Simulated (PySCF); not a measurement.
# VSCl2F (SMILES [F][V](=[S])([Cl])[Cl]) at MP2/cc-pVDZ

What is the vertical ionisation energy of VSCl2F at MP2/cc-pVDZ? The job is set up through a Python script.

Program for the calculation: PySCF 2.14.0.

6 further runs of the same task are left out: 6 set aside as unsound or not needed.

### 1 Starting point

The species is VSCl2F (5 atoms), meant as a singlet with charge 0. SMILES: `[F][V](=[S])([Cl])[Cl]`. The coordinates come from a PBE0-D4/def2-TZVP relaxation.

Bond lengths: F1–V2 1.709 Å, V2–S3 1.978 Å, V2–Cl4 2.124 Å, V2–Cl5 2.124 Å. Angles: F1–V2–S3 109.0°, F1–V2–Cl4 110.5°, F1–V2–Cl5 110.5°, S3–V2–Cl4 108.3°, S3–V2–Cl5 108.3°, Cl4–V2–Cl5 110.1°.

### 2 A single-point energy at MP2/cc-pVDZ

The input, start.xyz:

```xyz
5

F     -0.221200    -0.215000     1.758500
V      0.007200    -0.030700     0.075300
S      1.550300    -1.132300    -0.488800
Cl    -1.710000    -0.692500    -0.985200
Cl     0.423400     1.996900    -0.401300
```

The input, job.py:

```python
# [F][V](=[S])([Cl])[Cl]
from pyscf import gto, scf, mp

molecule = gto.M(
    atom='start.xyz',
    basis='cc-pvdz',
    max_memory=1860,
    verbose=4,
)

mf = scf.RHF(molecule)
mf.conv_tol = 1e-10
mf.kernel()
if not mf.converged:
    mf = mf.newton().run(mf.mo_coeff, mf.mo_occ)

pt = mp.MP2(mf).run()
e_tot = pt.e_tot
print('E(%s) = %.9f' % ('MP2', e_tot))
```

The run is started by

```console
$ OMP_NUM_THREADS=1 python job.py
```

Standard output:

```text
PySCF version 2.14.0

[INPUT] num. atoms = 5
[INPUT] num. electrons = 82
[INPUT] charge = 0
[INPUT] spin (= nelec alpha-beta = 2S) = 0
[INPUT] symmetry False subgroup None
[INPUT] Mole.unit = angstrom
[INPUT] Symbol           X                Y                Z      unit          X                Y                Z       unit  Magmom
[INPUT]  1 F     -0.221200000000  -0.215000000000   1.758500000000 AA   -0.418007418754  -0.406291116781   3.323083390048 Bohr   0.0
[INPUT]  2 V      0.007200000000  -0.030700000000   0.075300000000 AA    0.013606028097  -0.058014592024   0.142296377180 Bohr   0.0
[INPUT]  3 S      1.550300000000  -1.132300000000  -0.488800000000 AA    2.929642410913  -2.139736890845  -0.923698129687 Bohr   0.0
[INPUT]  4 Cl    -1.710000000000  -0.692500000000  -0.985200000000 AA   -3.231431673006  -1.308635341261  -1.861758177921 Bohr   0.0
[INPUT]  5 Cl     0.423400000000   1.996900000000  -0.401300000000 AA    0.800110041141   3.773594098144  -0.758347093788 Bohr   0.0

nuclear repulsion = 564.462450029077
number of shells = 27
number of NR pGTOs = 271
number of NR cGTOs = 111
basis = cc-pvdz
ecp = {}

******** <class 'pyscf.scf.hf.RHF'> ********
method = RHF
initial guess = minao
damping factor = 0
level_shift factor = 0
DIIS = <class 'pyscf.scf.diis.CDIIS'>
diis_start_cycle = 1
diis_space = 8
diis_damp = 0
SCF conv_tol = 1e-10
SCF conv_tol_grad = None
SCF max_cycles = 50
direct_scf = True
direct_scf_tol = 1e-13
Set gradient conv threshold to 1e-05
Initial guess from minao.
init E= -2358.93896962537
  HOMO = -0.371044205610008  LUMO = -0.0935976684949893  gap/eV = 7.54970
cycle= 1 E= -2358.44250442462  delta_E= 0.496  |g|= 1.31  |ddm|= 3.76
  HOMO = -0.500126217202852  LUMO = -0.417086585753504  gap/eV = 2.25962
cycle= 2 E= -2352.03486904496  delta_E= 6.41  |g|= 6.49  |ddm|=    7
  HOMO = -0.431613656710921  LUMO = -0.158001387606618  gap/eV = 7.44537
cycle= 3 E= -2358.75674533328  delta_E= -6.72  |g|= 0.888  |ddm|= 4.55
  HOMO = -0.42414682895909  LUMO = -0.0628892000441265  gap/eV = 9.83032
cycle= 4 E= -2358.8965478797  delta_E= -0.14  |g|= 0.225  |ddm|= 0.639
  HOMO = -0.426346689626532  LUMO = -0.0447211714332454  gap/eV = 10.38456
cycle= 5 E= -2358.90753197053  delta_E= -0.011  |g|= 0.0545  |ddm|= 0.255
  HOMO = -0.423675979121938  LUMO = -0.0391098451632974  gap/eV = 10.46458
cycle= 6 E= -2358.90876851954  delta_E= -0.00124  |g|= 0.0181  |ddm|= 0.126
  HOMO = -0.423733928213034  LUMO = -0.0394392071946319  gap/eV = 10.45719
cycle= 7 E= -2358.9093167475  delta_E= -0.000548  |g|= 0.0151  |ddm|= 0.0568
  HOMO = -0.423698641104518  LUMO = -0.039800675566414  gap/eV = 10.44640
cycle= 8 E= -2358.90984853204  delta_E= -0.000532  |g|= 0.0094  |ddm|= 0.078
  HOMO = -0.423710506879193  LUMO = -0.0393185506491651  gap/eV = 10.45984
cycle= 9 E= -2358.9101683643  delta_E= -0.00032  |g|= 0.00561  |ddm|= 0.0703
  HOMO = -0.423414798668202  LUMO = -0.0384933217362295  gap/eV = 10.47425
cycle= 10 E= -2358.91030587854  delta_E= -0.000138  |g|= 0.00332  |ddm|= 0.0527
  HOMO = -0.423637259560608  LUMO = -0.0383645002127206  gap/eV = 10.48381
cycle= 11 E= -2358.91034538302  delta_E= -3.95e-05  |g|= 0.00212  |ddm|= 0.032
  HOMO = -0.423600911105281  LUMO = -0.0377279961752732  gap/eV = 10.50014
cycle= 12 E= -2358.91035662736  delta_E= -1.12e-05  |g|= 0.0014  |ddm|= 0.0117
  HOMO = -0.423693229954634  LUMO = -0.037411388443088  gap/eV = 10.51126
cycle= 13 E= -2358.91036309894  delta_E= -6.47e-06  |g|= 0.000996  |ddm|= 0.0109
  HOMO = -0.423754100141371  LUMO = -0.0370554426024361  gap/eV = 10.52261
cycle= 14 E= -2358.91036739526  delta_E= -4.3e-06  |g|= 0.000839  |ddm|= 0.00732
  HOMO = -0.423766315090703  LUMO = -0.0367036816732673  gap/eV = 10.53251
cycle= 15 E= -2358.91037046949  delta_E= -3.07e-06  |g|= 0.000756  |ddm|= 0.00581
  HOMO = -0.423817131621713  LUMO = -0.0362012174050763  gap/eV = 10.54757
cycle= 16 E= -2358.91037419838  delta_E= -3.73e-06  |g|= 0.000581  |ddm|= 0.00861
  HOMO = -0.423898068193661  LUMO = -0.035276840045376  gap/eV = 10.57492
cycle= 17 E= -2358.91037824704  delta_E= -4.05e-06  |g|= 0.000363  |ddm|= 0.0155
  HOMO = -0.423932739085288  LUMO = -0.0350326398643528  gap/eV = 10.58251
cycle= 18 E= -2358.91037871834  delta_E= -4.71e-07  |g|= 0.00018  |ddm|= 0.00393
  HOMO = -0.423943764855978  LUMO = -0.03480174752998  gap/eV = 10.58909
cycle= 19 E= -2358.9103789313  delta_E= -2.13e-07  |g|= 9.52e-05  |ddm|= 0.00365
  HOMO = -0.423957912818877  LUMO = -0.0347739249461592  gap/eV = 10.59024
cycle= 20 E= -2358.9103789539  delta_E= -2.26e-08  |g|= 6.83e-05  |ddm|= 0.000781
  HOMO = -0.423958552427521  LUMO = -0.0347440881281527  gap/eV = 10.59107
cycle= 21 E= -2358.91037896848  delta_E= -1.46e-08  |g|= 4.9e-05  |ddm|= 0.0005
  HOMO = -0.423956433769334  LUMO = -0.0347357934004897  gap/eV = 10.59123
cycle= 22 E= -2358.9103789769  delta_E= -8.43e-09  |g|= 3.51e-05  |ddm|= 0.000314
  HOMO = -0.423958084319696  LUMO = -0.0347278856141662  gap/eV = 10.59149
cycle= 23 E= -2358.91037898298  delta_E= -6.07e-09  |g|= 2.39e-05  |ddm|= 0.000335
  HOMO = -0.423956789457259  LUMO = -0.0347244874404193  gap/eV = 10.59155
cycle= 24 E= -2358.91037898617  delta_E= -3.2e-09  |g|= 1.29e-05  |ddm|= 0.000316
  HOMO = -0.423957592282914  LUMO = -0.0347216082211421  gap/eV = 10.59165
cycle= 25 E= -2358.91037898663  delta_E= -4.52e-10  |g|= 7.69e-06  |ddm|= 0.000106
  HOMO = -0.423957656948745  LUMO = -0.0347232573443073  gap/eV = 10.59161
cycle= 26 E= -2358.91037898676  delta_E= -1.29e-10  |g|= 5.46e-06  |ddm|= 6.41e-05
  HOMO = -0.423958095928344  LUMO = -0.0347221706209941  gap/eV = 10.59165
cycle= 27 E= -2358.91037898679  delta_E= -3.41e-11  |g|= 3.17e-06  |ddm|= 2.31e-05
  HOMO = -0.423957898983243  LUMO = -0.0347224076845656  gap/eV = 10.59164
Extra cycle  E= -2358.91037898679  delta_E= -3.18e-12  |g|= 4.73e-06  |ddm|= 1.23e-05
converged SCF energy = -2358.91037898679

******** <class 'pyscf.mp.mp2.RMP2'> ********
nocc = 41, nmo = 111
E(RMP2) = -2360.11490198491  E_corr = -1.20452299812078
E(SCS-RMP2) = -2360.02720363696  E_corr = -1.11682465016548
E_corr(same-spin) = -0.379157247207061
E_corr(oppo-spin) = -0.825365750913716
E(MP2) = -2360.114901985
```

Run time: 8.4 s. Hardware: 1 thread of Intel Xeon Platinum 8488C (Sapphire Rapids), shared host; peak memory 0.46 GiB.

### 3 The doublet cation at the same level

The input, job.py:

```python
from pyscf import gto, scf, mp

system = gto.M(
    atom='''
F     -0.418007    -0.406291     3.323083
V      0.013606    -0.058015     0.142296
S      2.929642    -2.139737    -0.923698
Cl    -3.231432    -1.308635    -1.861758
Cl     0.800110     3.773594    -0.758347
''',
    unit='bohr',
    max_memory=1860,
    verbose=3,
    basis='cc-pvdz',
    spin=1,
    charge=1,
)

mf = scf.UHF(system)
mf.conv_tol = 1e-10
mf.kernel()
if not mf.converged:
    mf = mf.newton().run(mf.mo_coeff, mf.mo_occ)

pt = mp.MP2(mf).run()
e_tot = pt.e_tot
print(f'total energy: {e_tot:.8f} hartree')
```

The run is started by

```console
$ OMP_NUM_THREADS=1 python job.py
```

Standard output:

```text
SCF not converged.
SCF energy = -2358.53292009374 after 50 cycles  <S^2> = 0.87559937  2S+1 = 2.1218854
converged SCF energy = -2358.53293487316  <S^2> = 0.89520578  2S+1 = 2.1402858
E(UMP2) = -2359.67618383117  E_corr = -1.14324895800609
E(SCS-UMP2) = -2359.59647620909  E_corr = -1.06354133592373
total energy: -2359.67618383 hartree
```

It took 22 s on 1 thread of Intel Xeon Platinum 8488C (Sapphire Rapids), shared host; peak memory 0.63 GiB.

### 4 Summary of results

Level: MP2/cc-pVDZ.

| quantity | value |
| --- | --- |
| singlet VSCl2F: total energy | -2360.11490 Eh |
| singlet VSCl2F: dipole moment (Hartree–Fock density) | 1.29 D |
| singlet VSCl2F: HOMO energy (Hartree–Fock orbitals) | -11.54 eV |
| singlet VSCl2F: LUMO energy (Hartree–Fock orbitals) | -0.94 eV |
| singlet VSCl2F: HOMO–LUMO gap (Hartree–Fock orbitals) | 10.59 eV |
| singlet VSCl2F: correlation energy | -1204.5 mEh |
| doublet cation: total energy | -2359.67618 Eh |
| doublet cation: HOMO energy (Hartree–Fock orbitals) (highest over α and β) | -17.89 eV |
| doublet cation: LUMO energy (Hartree–Fock orbitals) (lowest over α and β) | -9.14 eV |
| doublet cation: correlation energy | -1143.2 mEh |
| doublet cation: ⟨S²⟩ of the reference determinant | 0.895 |
| vertical ionisation energy (to the doublet cation) | 11.938 eV |

Removing an electron at fixed nuclei costs 11.94 eV (1152 kJ/mol). Mulliken charges (singlet VSCl2F) of the mean-field density run from -0.38 on F1 to +0.61 on V2; they depend strongly on the basis. ⟨S²⟩ (doublet cation) is 0.90 where a pure doublet has 0.75: the reference is spin-contaminated.
